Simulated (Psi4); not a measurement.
# C3H11AlO (SMILES C[Al-](C)(C)[OH2+]), step by step

We compute a series of 16 runs (B3LYP-D3(BJ)/def2-SVP, UB3LYP-D3(BJ)/def2-SVP) of C3H11AlO and its partners. 

The calculation is run with Psi4 1.11.

### 1 The molecule

The species is C3H11AlO (16 atoms), meant as a singlet with charge 0. As SMILES, `C[Al-](C)(C)[OH2+]`. The coordinates come from a PBE0-D4/def2-TZVP relaxation. This is one conformer, not always the lowest.

Bond lengths: C1–Al2 1.979 Å, Al2–C3 1.979 Å, Al2–C4 1.966 Å, Al2–O5 2.056 Å, C1–H6 1.097 Å, C1–H7 1.096 Å, C1–H8 1.097 Å, C3–H9 1.097 Å, C3–H10 1.097 Å, C3–H11 1.096 Å, C4–H12 1.095 Å, C4–H13 1.096 Å, C4–H14 1.095 Å, O5–H15 0.964 Å, O5–H16 0.964 Å. Some angles: C1–Al2–C3 117.8°, C1–Al2–C4 117.9°, C1–Al2–O5 96.3°, C3–Al2–C4 118.0°, C3–Al2–O5 96.3°, C4–Al2–O5 102.6°, Al2–C1–H6 113.5°, Al2–C1–H7 110.5°, Al2–C1–H8 113.0°, Al2–C3–H9 113.0°.

### 2 The energy at B3LYP-D3(BJ)/def2-SVP (density fitting) (run 1)

Input file c3h11alo.py:

```python
import psi4

psi4.set_memory(1600000000)
psi4.set_num_threads(1)
psi4.core.set_output_file('psi4.out', False)

molecule = psi4.geometry("""
0 1
C     -1.20560747     1.36647986    -3.23655283
Al     0.16172276    -0.26556321    -0.16172276
C      3.21051240     1.23658008     1.39930440
C     -0.39825978    -3.91388737     0.26934266
O     -2.39662626     1.28242484     2.31980889
H     -1.10690708     3.43567327    -3.18749554
H     -0.13048559     0.78355604    -4.90811007
H     -3.17324701     0.84206196    -3.62396558
H      3.48380460     0.64987681     3.36855020
H      3.22632941     3.30817345     1.35499032
H      4.91617920     0.63133860     0.39230714
H     -0.03136945    -4.54520707     2.20566944
H      0.85814353    -5.01093007    -0.95862027
H     -2.33137402    -4.47746039    -0.20821002
H     -1.52848608     2.30907525     3.54811198
H     -3.55432918     2.36778904     1.42655425
units bohr
symmetry c1
""")

psi4.set_options({
    'basis': 'def2-SVP',
    'reference': 'rks',
})

energy_value = psi4.energy('B3LYP-D3BJ', molecule=molecule)
print(f'total energy {energy_value:.8f} hartree = {energy_value * 27.211386:.5f} eV')
```

Run with:

```console
$ python c3h11alo.py
```

psi4.out, cut to the lines that bear on the results:

```text
[...]
  Running in c1 symmetry.
[...]
  Nuclear repulsion =  235.999177358472423
[...]
  Multiplicity = 1
[...]
  Nalpha       = 25
  Nbeta        = 25
[...]
    Number of basis functions: 129
[...]
   @DF-RKS iter   1:  -437.59592754207802   -2.06099e-01   1.00656e-02 ADIIS/DIIS
[...]
   @DF-RKS iter   8:  -438.45368479720457   -4.46630e-09   1.63153e-07 DIIS
[...]
    Orbital Energies [Eh]
    ---------------------
    Doubly Occupied:
       1A    -55.974132     2A    -19.226624     3A    -10.129970
       4A    -10.129929     5A    -10.121206     6A     -4.074517
       7A     -2.634642     8A     -2.627895     9A     -2.627567
      10A     -1.088149    11A     -0.651855    12A     -0.642816
      13A     -0.633107    14A     -0.617697    15A     -0.504750
      16A     -0.422834    17A     -0.373321    18A     -0.369938
      19A     -0.369016    20A     -0.362121    21A     -0.354952
      22A     -0.353643    23A     -0.322514    24A     -0.246517
      25A     -0.240541
[...]
  @DF-RKS Final Energy:  -438.45368479720457
   => Energetics <=
    Nuclear Repulsion Energy =            235.9991773584724228
    One-Electron Energy =               -1071.0654532344967720
    Two-Electron Energy =                 435.1586332386277149
    DFT Exchange-Correlation Energy =     -38.5269331925262577
    Empirical Dispersion Energy =          -0.0191089672817358
    VV10 Nonlocal Energy =                  0.0000000000000000
    Total Energy =                       -438.4536847972045734
[...]
 Multipole Moments:
 ------------------------------------------------------------------------------------
     Multipole            Electronic (a.u.)      Nuclear  (a.u.)        Total (a.u.)
 ------------------------------------------------------------------------------------
 L = 1.  Multiply by 2.5417464519 to convert [e a0] to [Debye]
 Dipole X            :         -1.8494117            1.0017525           -0.8476591
 Dipole Y            :          0.7119767            0.3945379            1.1065146
 Dipole Z            :          1.7816720           -0.9430522            0.8386199
 Magnitude           :                                                    1.6267095
[...]
```

Standard output:

```text
total energy -438.45368480 hartree = -11930.93246 eV
```

It took 12 s on 1 thread of Intel Xeon 6975P-C (Granite Rapids), shared host; peak memory 1.2 GiB.

### 3 The distorted shape: a single-point energy at B3LYP-D3(BJ)/def2-SVP (density fitting) (run 2)

Input file input.inp:

```
memory 1600 MB

molecule m {
  0 1
  C     -0.74828997     1.59180135    -3.00239876
  Al     0.61904026    -0.04024172     0.07243131
  C      3.21051240     1.23658008     1.39930440
  C      0.05905772    -3.68856587     0.50349674
  O     -1.93930876     1.50774633     2.55396297
  H     -0.64958958     3.66099477    -2.95334147
  H      0.32683191     1.00887753    -4.67395600
  H     -2.71592950     1.06738346    -3.38981151
  H      3.48380460     0.64987681     3.36855020
  H      3.22632941     3.30817345     1.35499032
  H      4.91617920     0.63133860     0.39230714
  H      0.42594805    -4.31988558     2.43982351
  H      1.31546103    -4.78560858    -0.72446619
  H     -1.87405652    -4.25213889     0.02594405
  H     -1.07116858     2.53439674     3.78226605
  H     -3.09701167     2.59311053     1.66070833
  units au
  symmetry c1
}


result, w = energy("b3lyp-d3(bj)/def2-SVP", return_wfn=True)
```

Run with:

```console
$ psi4 -i input.inp -o input.out -n 1
```

input.out, cut to the lines that bear on the results:

```text
[...]
  Running in c1 symmetry.
[...]
  Nuclear repulsion =  243.373517643777319
[...]
  Multiplicity = 1
[...]
  Nalpha       = 25
  Nbeta        = 25
[...]
    Number of basis functions: 129
[...]
   @DF-RKS iter   1:  -437.49665488901252    7.39674e-02   1.04435e-02 DIIS/ADIIS
[...]
   @DF-RKS iter   9:  -438.41744382880205   -2.48127e-08   1.30911e-07 DIIS
[...]
    Orbital Energies [Eh]
    ---------------------
    Doubly Occupied:
       1A    -55.941706     2A    -19.221551     3A    -10.122730
       4A    -10.118190     5A    -10.113750     6A     -4.053069
       7A     -2.612271     8A     -2.606864     9A     -2.605301
      10A     -1.083973    11A     -0.671388    12A     -0.640074
      13A     -0.627437    14A     -0.613876    15A     -0.499863
      16A     -0.421510    17A     -0.389272    18A     -0.383058
      19A     -0.364860    20A     -0.359756    21A     -0.349614
      22A     -0.348398    23A     -0.327507    24A     -0.250832
      25A     -0.232927
[...]
  @DF-RKS Final Energy:  -438.41744382880205
   => Energetics <=
    Nuclear Repulsion Energy =            243.3735176437773191
    One-Electron Energy =               -1085.9676717475786063
    Two-Electron Energy =                 442.8017846447284001
    DFT Exchange-Correlation Energy =     -38.6051338822113408
    Empirical Dispersion Energy =          -0.0199404875177890
    VV10 Nonlocal Energy =                  0.0000000000000000
    Total Energy =                       -438.4174438288020497
[...]
 Multipole Moments:
 ------------------------------------------------------------------------------------
     Multipole            Electronic (a.u.)      Nuclear  (a.u.)        Total (a.u.)
 ------------------------------------------------------------------------------------
 L = 1.  Multiply by 2.5417464519 to convert [e a0] to [Debye]
 Dipole X            :         -1.2804196            0.7001884           -0.5802312
 Dipole Y            :          0.9867621            0.2459565            1.2327186
 Dipole Z            :          2.0684181           -1.0974580            0.9709601
 Magnitude           :                                                    1.6730293
[...]
```

Run time: 12 s. Hardware: 1 thread of Intel Xeon 6975P-C (Granite Rapids), shared host; peak memory 1.2 GiB.

Runs 3 to 10 aren't shown in full; the table further down has their settings and results.

### 4 The distorted shape: the energy at UB3LYP-D3(BJ)/def2-SVP (density fitting) (run 11)

Input file job.in:

```
memory 1600 MB

molecule molecule1 {
  0 1
  C
  Al 1 R2
  C 2 R3 1 A3
  C 2 R4 1 A4 3 D4
  O 2 R5 4 A5 1 D5
  H 1 R6 2 A6 4 D6
  H 1 R7 6 A7 2 D7
  H 1 R8 7 A8 6 D8
  H 3 R9 2 A9 4 D9
  H 3 R10 9 A10 2 D10
  H 3 R11 10 A11 9 D11
  H 4 R12 2 A12 1 D12
  H 4 R13 12 A13 2 D13
  H 4 R14 12 A14 13 D14
  H 5 R15 2 A15 4 D15
  H 5 R16 15 A16 2 D16

  R2 = 1.979132
  R3 = 4.3542
  A3 = 117.76849
  R4 = 1.966494
  A4 = 117.94904
  D4 = -151.52638
  R5 = 2.056275
  A5 = 102.58052
  D5 = 104.27442
  R6 = 1.096522
  A6 = 113.50799
  D6 = 170.04188
  R7 = 1.096022
  A7 = 105.98754
  D7 = -121.51412
  R8 = 1.096905
  A8 = 105.70581
  D8 = 114.02892
  R9 = 1.096922
  A9 = 112.97342
  D9 = -47.33703
  R10 = 1.096523
  A10 = 107.59428
  D10 = 126.07696
  R11 = 1.096005
  A11 = 105.98976
  D11 = -112.71704
  R12 = 1.095094
  A12 = 112.41574
  D12 = -164.91627
  R13 = 1.096041
  A13 = 106.59529
  D13 = 121.94291
  R14 = 1.095103
  A14 = 107.3647
  D14 = 113.91744
  R15 = 0.963685
  A15 = 109.96579
  D15 = 121.01662
  R16 = 0.963654
  A16 = 107.33188
  D16 = -119.69465
  symmetry c1
}

set {
  reference uks
  guess_mix true
}

set reference uhf
set stability_analysis follow
set max_attempts 5
energy('scf/def2-SVP')
set reference uks
set stability_analysis none
set guess read
set guess_mix false

energy('b3lyp-d3bj/def2-SVP')
```

Run with:

```console
$ psi4 -n 1 job.in job.out
```

job.out, cut to the lines that bear on the results:

```text
[...]
  Running in c1 symmetry.
[...]
  Nuclear repulsion =  206.424428186090182
[...]
  Multiplicity = 1
[...]
  Nalpha       = 25
  Nbeta        = 25
[...]
    Number of basis functions: 129
[...]
   @DF-UHF iter   1:  -436.05688199902903   -1.30660e+00   5.61323e-03 ADIIS/DIIS
[...]
   @DF-UKS iter   9:  -438.30687303604833   -8.88838e-09   1.43011e-07 DIIS
[...]
   @S^2 Observed:                7.623762399E-01
[...]
    Orbital Energies [Eh]
    ---------------------
    Alpha Occupied:
       1A    -56.011087     2A    -19.236903     3A    -10.172564
       4A    -10.145977     5A    -10.138906     6A     -4.109853
       7A     -2.669204     8A     -2.663818     9A     -2.662353
      10A     -1.097485    11A     -0.660836    12A     -0.648702
      13A     -0.648084    14A     -0.628268    15A     -0.516108
      16A     -0.430905    17A     -0.383344    18A     -0.379015
      19A     -0.370563    20A     -0.370113    21A     -0.369132
      22A     -0.365525    23A     -0.323207    24A     -0.257804
      25A     -0.228604
    Alpha Virtual:
[...]
  @DF-UKS Final Energy:  -438.30687303604833
   => Energetics <=
    Nuclear Repulsion Energy =            206.4244281860901822
    One-Electron Energy =               -1011.0205287119295008
    Two-Electron Energy =                 404.7212834428138422
    DFT Exchange-Correlation Energy =     -38.4173297111010257
    Empirical Dispersion Energy =          -0.0147262419217547
    VV10 Nonlocal Energy =                  0.0000000000000000
    Total Energy =                       -438.3068730360483301
[...]
 Multipole Moments:
 ------------------------------------------------------------------------------------
     Multipole            Electronic (a.u.)      Nuclear  (a.u.)        Total (a.u.)
 ------------------------------------------------------------------------------------
 L = 1.  Multiply by 2.5417464519 to convert [e a0] to [Debye]
 Dipole X            :          2.4980300           -0.8848509            1.6131792
 Dipole Y            :          4.0772691           -3.5819097            0.4953594
 Dipole Z            :         -1.2322151            0.7976100           -0.4346051
 Magnitude           :                                                    1.7425870
[...]
```

Run time: 19 s. Hardware: 1 thread of Intel Xeon 6975P-C (Granite Rapids), shared host; peak memory 1.1 GiB.

Runs 12 to 15 aren't shown in full; the table further down has their settings and results.

(Part 1 of 2 ends here.)
